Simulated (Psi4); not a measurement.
**SiCNCl2F (SMILES N#C[Si](F)(Cl)Cl) at SCAN/def2-SVP**

What is the vertical singlet–triplet gap of SiCNCl2F at SCAN/def2-SVP? 

The results are computed with Psi4 1.11.

4 further runs of the same task are left out: 4 set aside as unsound or not needed. Runs told in other sessions of the task aren't counted.

## Step 1: The molecule

The species is SiCNCl2F (6 atoms), meant as a singlet with charge 0. As SMILES, `N#C[Si](F)(Cl)Cl`. The shape is that of a PBE0-D4/def2-TZVP optimisation.

Bond lengths: N1–C2 1.151 Å, C2–Si3 1.830 Å, Si3–F4 1.572 Å, Si3–Cl5 2.006 Å, Si3–Cl6 2.006 Å. Angles: N1–C2–Si3 179.1°, C2–Si3–F4 107.4°, C2–Si3–Cl5 109.0°, C2–Si3–Cl6 109.0°, F4–Si3–Cl5 109.6°, F4–Si3–Cl6 109.6°, Cl5–Si3–Cl6 112.0°.

## Step 2: The energy at SCAN/def2-SVP

The input, input.inp:

```
memory 1600 MB

molecule m {
  0 1
  N      1.752600    -1.361000     1.114200
  C      0.923100    -0.763300     0.585900
  Si    -0.381900     0.210300    -0.249400
  F     -1.471500    -0.801900    -0.758800
  Cl     0.422900     1.177100    -1.812500
  Cl    -1.203100     1.474700     1.074300
  symmetry c1
}

set globals {
  basis def2-SVP
  puream true
  scf_type pk
  dft_radial_points 99
  dft_spherical_points 590
}

e_tot, wfn = energy("scan", return_wfn=True)
```

Started as:

```bash
psi4 -i input.inp -o input.out -n 1
```

input.out, shortened:

```text
[...]
  Running in c1 symmetry.
[...]
  Nuclear repulsion =  414.637220120483050
[...]
  Multiplicity = 1
[...]
  Nalpha       = 35
  Nbeta        = 35
[...]
    Number of basis functions: 96
[...]
   @RKS iter   1: -1402.06169877120260   -1.08176e-01   6.22356e-03 DIIS/ADIIS
[...]
   @RKS iter  10: -1402.23290295138099   -1.51729e-08   1.67117e-07 DIIS
[...]
    Orbital Energies [Eh]
    ---------------------
    Doubly Occupied:
       1A   -101.243458     2A   -101.243398     3A    -66.002286
       4A    -24.538592     5A    -14.205264     6A    -10.099656
       7A     -9.416176     8A     -9.416149     9A     -7.163928
      10A     -7.163907    11A     -7.157530    12A     -7.157506
      13A     -7.157429    14A     -7.157408    15A     -5.358768
      16A     -3.705194    17A     -3.704785    18A     -3.703141
      19A     -1.185418    20A     -0.895148    21A     -0.854056
      22A     -0.829268    23A     -0.593974    24A     -0.508547
      25A     -0.471951    26A     -0.466738    27A     -0.425434
      28A     -0.411489    29A     -0.368492    30A     -0.366092
      31A     -0.362477    32A     -0.350153    33A     -0.341303
      34A     -0.339389    35A     -0.332890
[...]
  @RKS Final Energy: -1402.23290295138099
   => Energetics <=
    Nuclear Repulsion Energy =            414.6372201204830503
    One-Electron Energy =               -2760.5745135509496322
    Two-Electron Energy =                1044.0033873821739689
    DFT Exchange-Correlation Energy =    -100.2989969030883799
    Empirical Dispersion Energy =           0.0000000000000000
    VV10 Nonlocal Energy =                  0.0000000000000000
    Total Energy =                      -1402.2329029513809928
[...]
 Multipole Moments:
 ------------------------------------------------------------------------------------
     Multipole            Electronic (a.u.)      Nuclear  (a.u.)        Total (a.u.)
 ------------------------------------------------------------------------------------
 L = 1.  Multiply by 2.5417464519 to convert [e a0] to [Debye]
 Dipole X            :         -1.9801537            1.5047054           -0.4754483
 Dipole Y            :          1.1915731           -0.5990592            0.5925138
 Dipole Z            :         -1.2374845            0.9091388           -0.3283458
 Magnitude           :                                                    0.8276078
[...]
```

It took 28 s on 1 thread of Intel Xeon Platinum 8259CL at 2.50GHz (Skylake/Cascade Lake), shared host; peak memory 0.78 GiB.

## Step 3: The triplet

The input, ccl2fnsi.inp:

```
memory 1600 MB

molecule system {
  0 3
  N      1.752600    -1.361000     1.114200
  C      0.923100    -0.763300     0.585900
  Si    -0.381900     0.210300    -0.249400
  F     -1.471500    -0.801900    -0.758800
  Cl     0.422900     1.177100    -1.812500
  Cl    -1.203100     1.474700     1.074300
  symmetry c1
}

set {
  basis def2-SVP
  reference uks
  puream true
  scf_type pk
  dft_radial_points 99
  dft_spherical_points 590
  maxiter 100
}

energy("scan")
```

Started as:

```bash
psi4 -i ccl2fnsi.inp -o ccl2fnsi.out -n 1
```

ccl2fnsi.out, shortened:

```text
[...]
  Running in c1 symmetry.
[...]
  Nuclear repulsion =  414.637220120483050
[...]
  Multiplicity = 3
[...]
  Nalpha       = 36
  Nbeta        = 34
[...]
    Number of basis functions: 96
[...]
   @UKS iter   1: -1401.50081152547841    4.52711e-01   8.67047e-03 DIIS/ADIIS
[...]
   @UKS iter  14: -1402.01844239283560   -1.67537e-07   8.32882e-07 DIIS
[...]
   @S^2 Observed:                2.007240961E+00
[...]
  @UKS Final Energy: -1402.01844239283560
   => Energetics <=
    Nuclear Repulsion Energy =            414.6372201204830503
    One-Electron Energy =               -2760.5996868007259764
    Two-Electron Energy =                1044.3047272399385292
    DFT Exchange-Correlation Energy =    -100.3607029525313550
    Empirical Dispersion Energy =           0.0000000000000000
    VV10 Nonlocal Energy =                  0.0000000000000000
    Total Energy =                      -1402.0184423928355955
  UHF NO Occupations:
  HONO-2 :   34  A 1.9982694
  HONO-1 :   35  A 1.0000000
[...]
 Multipole Moments:
 ------------------------------------------------------------------------------------
     Multipole            Electronic (a.u.)      Nuclear  (a.u.)        Total (a.u.)
 ------------------------------------------------------------------------------------
 L = 1.  Multiply by 2.5417464519 to convert [e a0] to [Debye]
 Dipole X            :         -1.6577955            1.5047054           -0.1530902
 Dipole Y            :          0.9477721           -0.5990592            0.3487129
 Dipole Z            :         -1.0309139            0.9091388           -0.1217751
 Magnitude           :                                                    0.3998330
[...]
```

Run time: 53 s. Hardware: 1 thread of Intel Xeon Platinum 8259CL at 2.50GHz (Skylake/Cascade Lake), shared host; peak memory 0.78 GiB.

## Step 4: What came out

Level: SCAN/def2-SVP.

| quantity | value |
| --- | --- |
| singlet: total energy | -1402.23290 Eh |
| singlet: dipole moment | 2.10 D |
| singlet: HOMO energy | -9.06 eV |
| singlet: LUMO energy | -2.08 eV |
| singlet: HOMO–LUMO gap | 6.98 eV |
| triplet: total energy | -1402.01844 Eh |
| triplet: dipole moment | 1.02 D |
| triplet: HOMO energy (highest over α and β) | -3.88 eV |
| triplet: ⟨S²⟩ | 2.007 |
| vertical energy of the triplet above the singlet | 5.836 eV |

At this shape the triplet lies 5.84 eV (135 kcal/mol) above the singlet.
